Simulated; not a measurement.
**PaH (rocksalt): the equilibrium volume**

Aim: the volume at which the pressure of PaH (rocksalt) vanishes. The cell was built by placing the elements on the sites of a structure type; the runs don't test whether it is the stable form.

Computed with an electronic-structure code (DFT PBE, scalar-relativistic, plane waves, PAW, unless a step's input says otherwise).

2 further runs of the same task are left out: 1 that didn't finish, 1 set aside as unsound or not needed.

## Step 1: The system as given

Symmetry: Fm-3m, No. 225, cubic system. Conventional cell: a = 5.320 Å, b = 5.320 Å, c = 5.320 Å, α = 90.00°, β = 90.00°, γ = 90.00°. Pa (site symmetry m-3m) is surrounded by 6 H at 2.66 Å. Around H (site symmetry m-3m) lie 6 Pa at 2.66 Å.

As a file:

```
Pa H
1.0
     0.00000    2.65976    2.65976
     2.65976    0.00000    2.65976
     2.65976    2.65976    0.00000
Pa H
1 1
Cartesian
  2.6598 2.6598 2.6598
  0.0000 0.0000 0.0000
```

Starting moments: Pa 2.00 μB.

## Step 2: At the starting volume (PBE, 6×6×6 mesh)

input.yaml

```yaml
crystal:
  lattice:
    - [0.0, 2.6597599045, 2.6597599045]
    - [2.6597599045, 0.0, 2.6597599045]
    - [2.6597599045, 2.6597599045, 0.0]
  atoms:
    - { symbol: Pa, position: [0.5, 0.5, 0.5], spin: 2.0 }
    - { symbol: H, position: [0.0, 0.0, 0.0] }
basis:
  ecutwfc: 420
  ecutrho_ratio: 4
kpoints:
  mp_grid: { grid: [6, 6, 6] }
hamiltonian:
  xc: pbe
scf:
  occupations: { method: gaussian, width: 0.05 }
output:
  forces: true
  stress: true
  eigenvalues: true
  populations: true
magnetization:
  spin_polarized: true
```

Command:

```bash
dft run input.yaml --threads 2 --pin off --max-ram 3072MiB --backend cpu --events-out ev --progress --plain --runs-dir out
```

Output (excerpt; [...] marks lines left out):

```text
Warning: RAYON_NUM_THREADS=2 ignored (pool sized by the plan → 2); use --threads N
Pa: projections on atomic orbitals take those of the free atom [Xe 4f14 5d10] 5f2 6s2 6p6 6d1 7s2, of charge +0.00 (hamiltonian.pseudopotentials.projection_atoms); the dataset's partial waves leave at most 6.5e-5 of an orbital's norm unspanned inside its sphere
band count auto-derived: 17 (N_el = 14.0; filled up to band 7; 12 by the electrons, moments and atoms)
[...]
Pseudopotentials: kind: paw
Pseudopotential: Pa, paw, valence charge 13, recommended cutoff 420 eV (normal), Pa.paw
Pseudopotential: H, paw, valence charge 1, recommended cutoff 420 eV (normal), H.paw
Functional definition: PBE
[...]
Crystal: 2 atoms, lattice volume = 37.632 Å³
Basis set: ecut = 420 eV, 725 PW (Γ), exchange–correlation on 54×54×54 points (8 copies of the dense FFT grid, shifted against one another)
Bands: 17, of which v1, the nominal top of the filled ones, is band 7 counted from 1 (6 counted from 0)
Symmetry: 48 space group operations
Space group: Fm-3m (ITA 225), of the structure as read, at distance tolerance 3.4e-5 Å
Magnetic group: BNS 225.116 (UNI 1618), of the structure as read, at distance tolerance 3.4e-5 Å
k-points: 16 of 216
[...]
Starting moments: Σ|m| = 2 μB on 1 of 2 sites
[...]
SCF iter   1: F=—  HF=-13663.587281 eV  |F-HF|=—  |Δ(HF+E_count)|=         —  Δρ=4.39e-2 (↑4.39e-2 ↓2.40e-2)  dr2=9.20e-1  dr2_m=2.82e-1  M=1.079 μB ∫|m|=1.093 μB  β_m=0.30  ethr=3.10e-3  ⟨swp⟩=6.0  Hψ=2605  notcnv=0
[...]
SCF iter  11: F=-13663.372053 eV  HF=-13663.372053 eV  |F-HF|=6.55e-11  |Δ(HF+E_count)|=   3.36e-8  Δρ=5.03e-7 (↑5.03e-7 ↓3.50e-7)  dr2=1.90e-10  dr2_m=2.68e-11  M=0.248 μB ∫|m|=0.253 μB  ethr=5.91e-11  ⟨swp⟩=7.1  Hψ=2188  notcnv=0
[...]
SCF converged after 11 iterations
Magnetization: 0.2482 μB (7.1241 up, 6.8759 down)
Absolute magnetization: 0.2525 μB (∫|ρ↑−ρ↓|, with the PAW one-centre terms)
Spin contamination: 0.0007 ħ² per cell (⟨S²⟩ above its minimum at these occupations)
Per-site moments (μB) at R_I (Å): [(0.16973182002760961, 1.09715096060625), (0.003737799730487917, 1.09715096060625)]
Free energy (F): -13663.372053 eV
[...]
E sigma→0 (E₀):  -13663.370161 eV
Entropy (-TS):   -0.003783 eV (-1.891 meV/atom)
Fermi energy:    13.570375 eV
[...]
--- Forces (eV/Å), atoms counted from 1 ---
  atom   1  Pa     0.00000000    -0.00000000     0.00000000
  atom   2  H     -0.00000000     0.00000000    -0.00000000
[...]
--- Stress (GPa, compression-positive) ---
      -15.251152       0.000000      -0.000000
        0.000000     -15.251152       0.000000
        0.000000       0.000000     -15.251152
  P = ⅓ Tr σ = -15.2512 GPa (-152.512 kbar)
--- Band table (eV; the first three rows and the last of 32) ---
  k-point 0 ↑: bands = ["-28.8819", "-4.7225", "-4.7225", "-4.7225", "6.3167", "13.1922", "13.6564", "13.6564", "13.6564", "14.4706", "14.4706", "14.4706", "14.7015", "14.7015", "14.7015", "17.0009", "17.0009"]
[...]
--- Löwdin populations: 2 sites ---
  site symbol       q [e]    m [muB]
     0     Pa     12.9653     0.2519
     1      H      1.0155    -0.0041
  spilling = 0.001374 (of n_electrons = 14.000000)
```

Run time: 1.7 s. Hardware: 2 threads of Arm Neoverse V2, shared host; peak memory 0.33 GiB.

In short: volume 18.816 Å³/atom, pressure -15.25 GPa, no gap, moments in the atoms' spheres Pa 0.17 μB.

## Step 3: Next volume: 17.875 Å³/atom (PBE, 6×6×6 mesh)

input.yaml

```yaml
crystal:
  lattice:
    - [0.0, 2.6146705175, 2.6146705175]
    - [2.6146705175, 0.0, 2.6146705175]
    - [2.6146705175, 2.6146705175, 0.0]
  atoms:
    - { symbol: Pa, position: [0.5, 0.5, 0.5], spin: 0.19 }
    - { symbol: H, position: [0.0, 0.0, 0.0] }
basis:
  ecutwfc: 420
  ecutrho_ratio: 4
kpoints:
  mp_grid: { grid: [6, 6, 6] }
hamiltonian:
  xc: pbe
scf:
  occupations: { method: gaussian, width: 0.05 }
output:
  forces: true
  stress: true
  eigenvalues: true
  populations: true
magnetization:
  spin_polarized: true
```

Command:

```bash
dft run input.yaml --threads 2 --pin off --max-ram 3072MiB --backend cpu --events-out ev --progress --plain --runs-dir out
```

Output (excerpt; [...] marks lines left out):

```text
Warning: where an SCF of this run starts from atoms to list the orders of its open shells, Pa (site 0, from 0) starts with 1.24 μB on its 5f shell, in the place of the 0.19 μB that the deck gives it: an open f shell starts with all that it can hold by Hund's first rule. To start from [...]
Warning: RAYON_NUM_THREADS=2 ignored (pool sized by the plan → 2); use --threads N
Pa: projections on atomic orbitals take those of the free atom [Xe 4f14 5d10] 5f2 6s2 6p6 6d1 7s2, of charge +0.00 (hamiltonian.pseudopotentials.projection_atoms); the dataset's partial waves leave at most 6.5e-5 of an orbital's norm unspanned inside its sphere
band count auto-derived: 17 (N_el = 14.0; filled up to band 7; 12 by the electrons, moments and atoms)
[...]
Pseudopotentials: kind: paw
Pseudopotential: Pa, paw, valence charge 13, recommended cutoff 420 eV (normal), Pa.paw
Pseudopotential: H, paw, valence charge 1, recommended cutoff 420 eV (normal), H.paw
Functional definition: PBE
[...]
Crystal: 2 atoms, lattice volume = 35.750 Å³
[...]
Spin contamination: 0.0003 ħ² per cell (⟨S²⟩ above its minimum at these occupations)
Per-site moments (μB) at R_I (Å): [(0.1659870247398837, 1.07855158846875), (0.004665377540190551, 1.07855158846875)]
Free energy (F): -13663.538384 eV
[...]
E sigma→0 (E₀):  -13663.536280 eV
Entropy (-TS):   -0.004207 eV (-2.104 meV/atom)
Fermi energy:    14.423297 eV
[...]
--- Forces (eV/Å), atoms counted from 1 ---
  atom   1  Pa     0.00000000    -0.00000000     0.00000000
  atom   2  H     -0.00000000     0.00000000     0.00000000
[...]
--- Stress (GPa, compression-positive) ---
      -12.968102      -0.000000       0.000000
       -0.000000     -12.968102       0.000000
        0.000000      -0.000000     -12.968102
  P = ⅓ Tr σ = -12.9681 GPa (-129.681 kbar)
--- Band table (eV; the first three rows and the last of 32) ---
  k-point 0 ↑: bands = ["-27.9858", "-3.7462", "-3.7462", "-3.7462", "6.9459", "13.9821", "14.5034", "14.5034", "14.5034", "15.2962", "15.2962", "15.2962", "15.6685", "15.6685", "15.6685", "17.9951", "17.9951"]
[...]
--- Löwdin populations: 2 sites ---
  site symbol       q [e]    m [muB]
     0     Pa     12.9807     0.2540
     1      H      1.0008    -0.0040
  spilling = 0.001319 (of n_electrons = 14.000000)
```

Wall time 1.7 s (2 threads of Arm Neoverse V2, shared host); peak memory 0.33 GiB.

In short: volume 17.875 Å³/atom, pressure -12.97 GPa, no gap, moments in the atoms' spheres Pa 0.17 μB.

## Step 4: Volume 16.981 Å³/atom (PBE, 6×6×6 mesh)

input.yaml

```yaml
crystal:
  lattice:
    - [0.0, 2.5703455051, 2.5703455051]
    - [2.5703455051, 0.0, 2.5703455051]
    - [2.5703455051, 2.5703455051, 0.0]
  atoms:
    - { symbol: Pa, position: [0.5, 0.5, 0.5], spin: 0.18 }
    - { symbol: H, position: [0.0, 0.0, 0.0] }
basis:
  ecutwfc: 420
  ecutrho_ratio: 4
kpoints:
  mp_grid: { grid: [6, 6, 6] }
hamiltonian:
  xc: pbe
scf:
  occupations: { method: gaussian, width: 0.05 }
output:
  forces: true
  stress: true
  eigenvalues: true
  populations: true
magnetization:
  spin_polarized: true
```

Command:

```bash
dft run input.yaml --threads 2 --pin off --max-ram 3072MiB --backend cpu --events-out ev --progress --plain --runs-dir out
```

Output (excerpt; [...] marks lines left out):

```text
Warning: where an SCF of this run starts from atoms to list the orders of its open shells, Pa (site 0, from 0) starts with 1.24 μB on its 5f shell, in the place of the 0.18 μB that the deck gives it: an open f shell starts with all that it can hold by Hund's first rule. To start from [...]
Warning: RAYON_NUM_THREADS=2 ignored (pool sized by the plan → 2); use --threads N
Pa: projections on atomic orbitals take those of the free atom [Xe 4f14 5d10] 5f2 6s2 6p6 6d1 7s2, of charge +0.00 (hamiltonian.pseudopotentials.projection_atoms); the dataset's partial waves leave at most 6.5e-5 of an orbital's norm unspanned inside its sphere
band count auto-derived: 17 (N_el = 14.0; filled up to band 7; 12 by the electrons, moments and atoms)
[...]
Pseudopotentials: kind: paw
Pseudopotential: Pa, paw, valence charge 13, recommended cutoff 420 eV (normal), Pa.paw
Pseudopotential: H, paw, valence charge 1, recommended cutoff 420 eV (normal), H.paw
Functional definition: PBE
[...]
Crystal: 2 atoms, lattice volume = 33.963 Å³
[...]
Spin contamination: 0.0002 ħ² per cell (⟨S²⟩ above its minimum at these occupations)
Per-site moments (μB) at R_I (Å): [(0.1529341048861875, 1.0602675208537502), (0.005814193879527246, 1.0602675208537502)]
Free energy (F): -13663.668077 eV
[...]
E sigma→0 (E₀):  -13663.665652 eV
Entropy (-TS):   -0.004851 eV (-2.425 meV/atom)
Fermi energy:    15.315238 eV
[...]
--- Forces (eV/Å), atoms counted from 1 ---
  atom   1  Pa     0.00000000    -0.00000000    -0.00000000
  atom   2  H     -0.00000000     0.00000000    -0.00000000
[...]
--- Stress (GPa, compression-positive) ---
      -10.179221       0.000000       0.000000
       -0.000000     -10.179221       0.000000
        0.000000       0.000000     -10.179221
  P = ⅓ Tr σ = -10.1792 GPa (-101.792 kbar)
--- Band table (eV; the first three rows and the last of 32) ---
  k-point 0 ↑: bands = ["-27.0468", "-2.7159", "-2.7159", "-2.7159", "7.6185", "14.8072", "15.3906", "15.3906", "15.3906", "16.1618", "16.1618", "16.1618", "16.6951", "16.6951", "16.6951", "19.0382", "19.0382"]
[...]
--- Löwdin populations: 2 sites ---
  site symbol       q [e]    m [muB]
     0     Pa     12.9959     0.2434
     1      H      0.9860    -0.0036
  spilling = 0.001299 (of n_electrons = 14.000000)
```

Wall time 1.6 s (2 threads of Arm Neoverse V2, shared host); peak memory 0.33 GiB.

In short: volume 16.981 Å³/atom, pressure -10.18 GPa, no gap, moments in the atoms' spheres Pa 0.15 μB.

## Step 5: Next volume: 16.132 Å³/atom (PBE, 6×6×6 mesh)

input.yaml

```yaml
crystal:
  lattice:
    - [0.0, 2.5267719093, 2.5267719093]
    - [2.5267719093, 0.0, 2.5267719093]
    - [2.5267719093, 2.5267719093, 0.0]
  atoms:
    - { symbol: Pa, position: [0.5, 0.5, 0.5], spin: 0.17 }
    - { symbol: H, position: [0.0, 0.0, 0.0] }
basis:
  ecutwfc: 420
  ecutrho_ratio: 4
kpoints:
  mp_grid: { grid: [6, 6, 6] }
hamiltonian:
  xc: pbe
scf:
  occupations: { method: gaussian, width: 0.05 }
output:
  forces: true
  stress: true
  eigenvalues: true
  populations: true
magnetization:
  spin_polarized: true
```

Command:

```bash
dft run input.yaml --threads 2 --pin off --max-ram 3072MiB --backend cpu --events-out ev --progress --plain --runs-dir out
```

Output (excerpt; [...] marks lines left out):

```text
Warning: where an SCF of this run starts from atoms to list the orders of its open shells, Pa (site 0, from 0) starts with 1.24 μB on its 5f shell, in the place of the 0.17 μB that the deck gives it: an open f shell starts with all that it can hold by Hund's first rule. To start from [...]
Warning: RAYON_NUM_THREADS=2 ignored (pool sized by the plan → 2); use --threads N
Pa: projections on atomic orbitals take those of the free atom [Xe 4f14 5d10] 5f2 6s2 6p6 6d1 7s2, of charge +0.00 (hamiltonian.pseudopotentials.projection_atoms); the dataset's partial waves leave at most 6.5e-5 of an orbital's norm unspanned inside its sphere
band count auto-derived: 17 (N_el = 14.0; filled up to band 7; 12 by the electrons, moments and atoms)
[...]
Pseudopotentials: kind: paw
Pseudopotential: Pa, paw, valence charge 13, recommended cutoff 420 eV (normal), Pa.paw
Pseudopotential: H, paw, valence charge 1, recommended cutoff 420 eV (normal), H.paw
Functional definition: PBE
[...]
Crystal: 2 atoms, lattice volume = 32.265 Å³
Basis set: ecut = 420 eV, 609 PW (Γ), exchange–correlation on 48×48×48 points (8 copies of the dense FFT grid, shifted against one another)
[...]
WARN: the starting moments were not kept: the SCF closed with an absolute magnetisation of 6.7e-6 μB, where they sum to 0.17 μB in size (1 site). That is at most 0.1 of that sum. Measured as dr2_m measures the in/out step, that magnetisation stands 1.2e-11 eV from none, at or under the [...]
SCF converged after 16 iterations
Magnetization: 0.0000 μB (7.0000 up, 7.0000 down)
Absolute magnetization: 0.0000 μB (∫|ρ↑−ρ↓|, with the PAW one-centre terms)
Spin contamination: 0.0000 ħ² per cell (⟨S²⟩ above its minimum at these occupations)
Per-site moments (μB) at R_I (Å): [(4.2526916233384995e-6, 1.04229341258625), (1.4709330733023798e-7, 1.04229341258625)]
Free energy (F): -13663.759489 eV
[...]
E sigma→0 (E₀):  -13663.756857 eV
Entropy (-TS):   -0.005265 eV (-2.632 meV/atom)
Fermi energy:    16.249810 eV
[...]
--- Forces (eV/Å), atoms counted from 1 ---
  atom   1  Pa     0.00000000    -0.00000000     0.00000000
  atom   2  H     -0.00000000    -0.00000000    -0.00000000
[...]
--- Stress (GPa, compression-positive) ---
       -6.997787       0.000000       0.000000
       -0.000000      -6.997787       0.000000
        0.000000       0.000000      -6.997787
  P = ⅓ Tr σ = -6.9978 GPa (-69.978 kbar)
--- Band table (eV; the first three rows and the last of 32) ---
  k-point 0 ↑: bands = ["-26.0188", "-1.5880", "-1.5880", "-1.5880", "8.3623", "15.7019", "16.3654", "16.3654", "16.3654", "17.1072", "17.1072", "17.1072", "17.8277", "17.8277", "17.8277", "20.1723", "20.1723"]
[...]
--- Löwdin populations: 2 sites ---
  site symbol       q [e]    m [muB]
     0     Pa     13.0108     0.0000
     1      H      0.9707    -0.0000
  spilling = 0.001319 (of n_electrons = 14.000000)
```

Run time: 1.7 s. Hardware: 2 threads of Arm Neoverse V2, shared host; peak memory 0.33 GiB.

Read off: volume 16.132 Å³/atom, pressure -7.00 GPa, a metal on this mesh, no moment left.

## Step 6: Volume 15.326 Å³/atom (PBE, 6×6×6 mesh)

input.yaml

```yaml
crystal:
  lattice:
    - [0.0, 2.4839369917, 2.4839369917]
    - [2.4839369917, 0.0, 2.4839369917]
    - [2.4839369917, 2.4839369917, 0.0]
  atoms:
    - { symbol: Pa, position: [0.5, 0.5, 0.5], spin: 0.05 }
    - { symbol: H, position: [0.0, 0.0, 0.0] }
basis:
  ecutwfc: 420
  ecutrho_ratio: 4
kpoints:
  mp_grid: { grid: [6, 6, 6] }
hamiltonian:
  xc: pbe
scf:
  occupations: { method: gaussian, width: 0.05 }
output:
  forces: true
  stress: true
  eigenvalues: true
  populations: true
magnetization:
  spin_polarized: true
```

Command:

```bash
dft run input.yaml --threads 2 --pin off --max-ram 3072MiB --backend cpu --events-out ev --progress --plain --runs-dir out
```

Output (excerpt; [...] marks lines left out):

```text
Warning: where an SCF of this run starts from atoms to list the orders of its open shells, Pa (site 0, from 0) starts with 1.24 μB on its 5f shell, in the place of the 0.05 μB that the deck gives it: an open f shell starts with all that it can hold by Hund's first rule. To start from [...]
Warning: RAYON_NUM_THREADS=2 ignored (pool sized by the plan → 2); use --threads N
Pa: projections on atomic orbitals take those of the free atom [Xe 4f14 5d10] 5f2 6s2 6p6 6d1 7s2, of charge +0.00 (hamiltonian.pseudopotentials.projection_atoms); the dataset's partial waves leave at most 6.5e-5 of an orbital's norm unspanned inside its sphere
band count auto-derived: 17 (N_el = 14.0; filled up to band 7; 12 by the electrons, moments and atoms)
[...]
Pseudopotentials: kind: paw
Pseudopotential: Pa, paw, valence charge 13, recommended cutoff 420 eV (normal), Pa.paw
Pseudopotential: H, paw, valence charge 1, recommended cutoff 420 eV (normal), H.paw
Functional definition: PBE
[...]
Crystal: 2 atoms, lattice volume = 30.651 Å³
Basis set: ecut = 420 eV, 609 PW (Γ), exchange–correlation on 48×48×48 points (8 copies of the dense FFT grid, shifted against one another)
[...]
WARN: the starting moments were not kept: the SCF closed with an absolute magnetisation of 4.7e-6 μB, where they sum to 0.05 μB in size (1 site). That is at most 0.1 of that sum. Measured as dr2_m measures the in/out step, that magnetisation stands 5.9e-12 eV from none, at or under the [...]
SCF converged after 16 iterations
Magnetization: -0.0000 μB (7.0000 up, 7.0000 down)
Absolute magnetization: 0.0000 μB (∫|ρ↑−ρ↓|, with the PAW one-centre terms)
Spin contamination: 0.0000 ħ² per cell (⟨S²⟩ above its minimum at these occupations)
Per-site moments (μB) at R_I (Å): [(-2.7943015228206245e-6, 1.02462400907625), (-2.514463081202746e-7, 1.02462400907625)]
Free energy (F): -13663.809740 eV
[...]
E sigma→0 (E₀):  -13663.807273 eV
Entropy (-TS):   -0.004935 eV (-2.467 meV/atom)
Fermi energy:    17.232345 eV
[...]
--- Forces (eV/Å), atoms counted from 1 ---
  atom   1  Pa     0.00000000    -0.00000000    -0.00000000
  atom   2  H     -0.00000000    -0.00000000    -0.00000000
[...]
--- Stress (GPa, compression-positive) ---
       -2.839347       0.000000       0.000000
       -0.000000      -2.839347      -0.000000
        0.000000      -0.000000      -2.839347
  P = ⅓ Tr σ = -2.8393 GPa (-28.393 kbar)
--- Band table (eV; the first three rows and the last of 32) ---
  k-point 0 ↑: bands = ["-25.0213", "-0.4640", "-0.4640", "-0.4640", "9.1330", "16.5775", "17.3199", "17.3199", "17.3199", "18.0447", "18.0447", "18.0447", "18.9408", "18.9408", "18.9408", "21.3111", "21.3111"]
[...]
--- Löwdin populations: 2 sites ---
  site symbol       q [e]    m [muB]
     0     Pa     13.0262    -0.0000
     1      H      0.9543     0.0000
  spilling = 0.001393 (of n_electrons = 14.000000)
```

Run time: 1.6 s. Hardware: 2 threads of Arm Neoverse V2, shared host; peak memory 0.32 GiB.

Result: volume 15.326 Å³/atom, pressure -2.84 GPa, a metal on this mesh, no moment left.

## Step 7: Stepping to 14.884 Å³/atom (PBE, 6×6×6 mesh)

input.yaml, as its differences from that of step 6:

```diff
@@ -2,5 +2,5 @@
   lattice:
-    - [0.0, 2.4839369917, 2.4839369917]
-    - [2.4839369917, 0.0, 2.4839369917]
-    - [2.4839369917, 2.4839369917, 0.0]
+    - [0.0, 2.4598275399, 2.4598275399]
+    - [2.4598275399, 0.0, 2.4598275399]
+    - [2.4598275399, 2.4598275399, 0.0]
   atoms:
```

Command:

```bash
dft run input.yaml --threads 2 --pin off --max-ram 3072MiB --backend cpu --events-out ev --progress --plain --runs-dir out
```

Output (excerpt; [...] marks lines left out):

```text
Warning: where an SCF of this run starts from atoms to list the orders of its open shells, Pa (site 0, from 0) starts with 1.24 μB on its 5f shell, in the place of the 0.05 μB that the deck gives it: an open f shell starts with all that it can hold by Hund's first rule. To start from [...]
Warning: RAYON_NUM_THREADS=2 ignored (pool sized by the plan → 2); use --threads N
Pa: projections on atomic orbitals take those of the free atom [Xe 4f14 5d10] 5f2 6s2 6p6 6d1 7s2, of charge +0.00 (hamiltonian.pseudopotentials.projection_atoms); the dataset's partial waves leave at most 6.5e-5 of an orbital's norm unspanned inside its sphere
band count auto-derived: 17 (N_el = 14.0; filled up to band 7; 12 by the electrons, moments and atoms)
[...]
Pseudopotentials: kind: paw
Pseudopotential: Pa, paw, valence charge 13, recommended cutoff 420 eV (normal), Pa.paw
Pseudopotential: H, paw, valence charge 1, recommended cutoff 420 eV (normal), H.paw
Functional definition: PBE
[...]
Crystal: 2 atoms, lattice volume = 29.768 Å³
Basis set: ecut = 420 eV, 561 PW (Γ), exchange–correlation on 48×48×48 points (8 copies of the dense FFT grid, shifted against one another)
[...]
WARN: the starting moments were not kept: the SCF closed with an absolute magnetisation of 6.2e-7 μB, where they sum to 0.05 μB in size (1 site). That is at most 0.1 of that sum. Measured as dr2_m measures the in/out step, that magnetisation stands 1.2e-13 eV from none, at or under the [...]
SCF converged after 17 iterations
Magnetization: 0.0000 μB (7.0000 up, 7.0000 down)
Absolute magnetization: 0.0000 μB (∫|ρ↑−ρ↓|, with the PAW one-centre terms)
Spin contamination: 0.0000 ħ² per cell (⟨S²⟩ above its minimum at these occupations)
Per-site moments (μB) at R_I (Å): [(4.1522445158588023e-7, 1.01467886020875), (4.037882100514456e-8, 1.01467886020875)]
Free energy (F): -13663.818312 eV
[...]
E sigma→0 (E₀):  -13663.815805 eV
Entropy (-TS):   -0.005015 eV (-2.507 meV/atom)
Fermi energy:    17.800660 eV
[...]
--- Forces (eV/Å), atoms counted from 1 ---
  atom   1  Pa     0.00000000    -0.00000000    -0.00000000
  atom   2  H     -0.00000000     0.00000000    -0.00000000
[...]
--- Stress (GPa, compression-positive) ---
       -0.206897      -0.000000      -0.000000
        0.000000      -0.206897       0.000000
       -0.000000       0.000000      -0.206897
  P = ⅓ Tr σ = -0.2069 GPa (-2.069 kbar)
--- Band table (eV; the first three rows and the last of 32) ---
  k-point 0 ↑: bands = ["-24.4419", "0.1981", "0.1981", "0.1981", "9.5978", "17.0849", "17.8771", "17.8771", "17.8771", "18.5965", "18.5965", "18.5965", "19.5945", "19.5945", "19.5945", "21.9832", "21.9832"]
[...]
--- Löwdin populations: 2 sites ---
  site symbol       q [e]    m [muB]
     0     Pa     13.0354     0.0000
     1      H      0.9442    -0.0000
  spilling = 0.001456 (of n_electrons = 14.000000)
```

It took 1.7 s on 2 threads of Arm Neoverse V2, shared host; peak memory 0.33 GiB.

In short: volume 14.884 Å³/atom, pressure -0.21 GPa, metallic, no moment left.

(Part 1 of 2 ends here.)
